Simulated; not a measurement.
# C₆H₁₆ClNO₂Ti: a ladder of functionals and wavefunction methods

The task here is to estimate one member of a computed series from the others.

Program: an electronic-structure code, Gaussian basis. Level of theory: functionals in def2-TZVPP, the program's frozen cores in correlated methods. These are calculated values, not measurements.

Levels to be run: LDA (SPW92), PBE-D4, revPBE-D4, BLYP-D4, r2SCAN-D4, B97M-V, PBE0-D4, B3LYP-D4, r2SCANh-D4, r2SCAN0-D4, HSE06-D4, BHLYP-D4, CAM-B3LYP-D4, LC-ωPBE, ωB97X-V, ωB97M-V, B2PLYP, PBE-QIDH; CCSD(T)/def2-SVP; CCSD(T)/def2-TZVPP; MP2/def2-QZVPP; extrapolation to the limit; RPA on PBE.

### The geometry

An earlier PBE0-D4 in a triple-zeta def2 set relaxation fixed the geometry.

27 atoms, charge 0, spin multiplicity 1.

Atoms are counted from 1 here; the program's logs count them from 0.

Bond lengths: C1–C2 1.521 Å, C1–H12 1.092 Å, C1–H13 1.092 Å, C1–H14 1.093 Å, C2–N3 1.448 Å, C2–H15 1.100 Å, C2–H16 1.098 Å, N3–C4 1.451 Å, N3–Ti6 1.861 Å, C4–C5 1.521 Å, C4–H17 1.098 Å, C4–H18 1.095 Å, C5–H19 1.091 Å, C5–H20 1.092 Å, C5–H21 1.093 Å, Ti6–Cl7 2.254 Å, Ti6–O8 1.770 Å, Ti6–O10 1.774 Å and more. Angles: C2–C1–H12 110.8°, C2–C1–H13 111.4°, C2–C1–H14 110.3°, H12–C1–H13 108.1°, H12–C1–H14 108.5°, H13–C1–H14 107.6°, C1–C2–N3 114.7°, C1–C2–H15 109.8°, C1–C2–H16 109.1°, N3–C2–H15 109.2°, N3–C2–H16 108.4°, H15–C2–H16 105.3°, C2–N3–C4 117.0°, C2–N3–Ti6 115.5°, C4–N3–Ti6 127.4°, N3–C4–C5 113.8°, N3–C4–H17 108.7°, N3–C4–H18 109.0° and more.

Set-up of the first run:

Contents of in.yaml:

```yaml
crystal:
  periodic: [false, false, false]
  atoms:
    - {symbol: C, position_ang: [1.139471, -2.186454, 1.156117]}
    - {symbol: C, position_ang: [-0.135591, -2.013195, 0.345858]}
    - {symbol: N, position_ang: [-0.691873, -0.676450, 0.371727]}
    - {symbol: C, position_ang: [-1.205765, -0.200611, 1.642469]}
    - {symbol: C, position_ang: [-0.274639, 0.765720, 2.358289]}
    - {symbol: Ti, position_ang: [-0.747541, 0.199879, -1.268562]}
    - {symbol: Cl, position_ang: [-2.195010, -0.916565, -2.586845]}
    - {symbol: O, position_ang: [-1.306236, 1.845777, -0.936392]}
    - {symbol: C, position_ang: [-1.231428, 3.222170, -1.128273]}
    - {symbol: O, position_ang: [0.851187, 0.163279, -2.036981]}
    - {symbol: C, position_ang: [2.111346, -0.303398, -2.382391]}
    - {symbol: H, position_ang: [1.907667, -1.484493, 0.823871]}
    - {symbol: H, position_ang: [0.962633, -2.016292, 2.220291]}
    - {symbol: H, position_ang: [1.524932, -3.202867, 1.042878]}
    - {symbol: H, position_ang: [-0.896569, -2.727714, 0.691549]}
    - {symbol: H, position_ang: [0.063306, -2.286000, -0.699144]}
    - {symbol: H, position_ang: [-1.415947, -1.066486, 2.283451]}
    - {symbol: H, position_ang: [-2.167044, 0.295600, 1.474822]}
    - {symbol: H, position_ang: [0.691678, 0.307349, 2.574819]}
    - {symbol: H, position_ang: [-0.098987, 1.647093, 1.737691]}
    - {symbol: H, position_ang: [-0.717772, 1.096399, 3.301566]}
    - {symbol: H, position_ang: [-2.064345, 3.559517, -1.752779]}
    - {symbol: H, position_ang: [-0.290966, 3.502495, -1.614318]}
    - {symbol: H, position_ang: [-1.292378, 3.734336, -0.162560]}
    - {symbol: H, position_ang: [2.494747, -1.002111, -1.629672]}
    - {symbol: H, position_ang: [2.813148, 0.532715, -2.466898]}
    - {symbol: H, position_ang: [2.070378, -0.820192, -3.346882]}
basis:
  gaussian: {orbitals: def2-TZVPP}
hamiltonian: {xc: lda}
output: {orbitals: {seedname: orbitals}}
```

Steps of the session up to this table: LDA; PBE-D4 (GGA); revPBE-D4 (GGA); BLYP-D4 (GGA); r2SCAN-D4 (meta-GGA); B97M-V (meta-GGA); PBE0-D4 (hybrid); B3LYP-D4 (hybrid); r2SCANh-D4 (hybrid); r2SCAN0-D4 (hybrid); HSE06-D4 (hybrid); BHLYP-D4 (hybrid); CAM-B3LYP-D4 (range-separated); LC-ωPBE (range-separated); ωB97X-V (range-separated); ωB97M-V (range-separated); B2PLYP (double hybrid); PBE-QIDH (double hybrid).

One table of the session follows, with a row left open; its other results are not shown here.

| functional | HOMO (eV) | gap (eV) |
| --- | --- | --- |
| LDA (SPW92) | -5.46 | 3.18 |
| PBE-D4 | -5.31 | 3.24 |
| revPBE-D4 | -5.25 | 3.25 |
| BLYP-D4 | -5.19 | 3.22 |
| r2SCAN-D4 | ? | ? |
| B97M-V | -5.68 | 3.63 |
| PBE0-D4 | -6.57 | 5.46 |
| B3LYP-D4 | -6.36 | 4.99 |
| r2SCANh-D4 | -6.02 | 4.40 |
| r2SCAN0-D4 | -6.73 | 5.69 |
| HSE06-D4 | -6.17 | 4.68 |
| BHLYP-D4 | -7.74 | 7.79 |
| CAM-B3LYP-D4 | -7.90 | 7.91 |
| LC-ωPBE | -9.20 | 10.34 |
| ωB97X-V | -8.89 | 9.98 |
| ωB97M-V | -8.81 | 9.86 |

**Question.** Estimate the row for r2SCAN-D4.

Worked estimate for «HOMO (eV)». Against the share of exact exchange, r2SCANh-D4 (0.1, -6.02), r2SCAN0-D4 (0.25, -6.73) give a slope of -4.73 per unit share; at 0 the line stands at -5.55.

**Answer.** HOMO (eV): -5.54; gap (eV): 3.55. In «HOMO (eV)» the line misses by -0.01.

Run times: 22 of the runs behind this (inputs of 27 atoms) needed 2.2 s to 1.8 min of wall time each (median 3 s), on one NVIDIA H100 GPU, with 11 threads (processor not recorded). For example: PBE0-D4/def2-TZVPP single point, 2.2 s; BHLYP-D4/def2-TZVPP single point, 2.4 s; PBE-D4/def2-TZVPP single point, 2.6 s; CAM-B3LYP-D4/def2-TZVPP single point, 3.1 s; wB97M-V/def2-TZVPP single point, 4.5 s; CCSD(T)/def2-TZVPP single point, 1.8 min. Each time covers all that its run computed. The program was a development build.
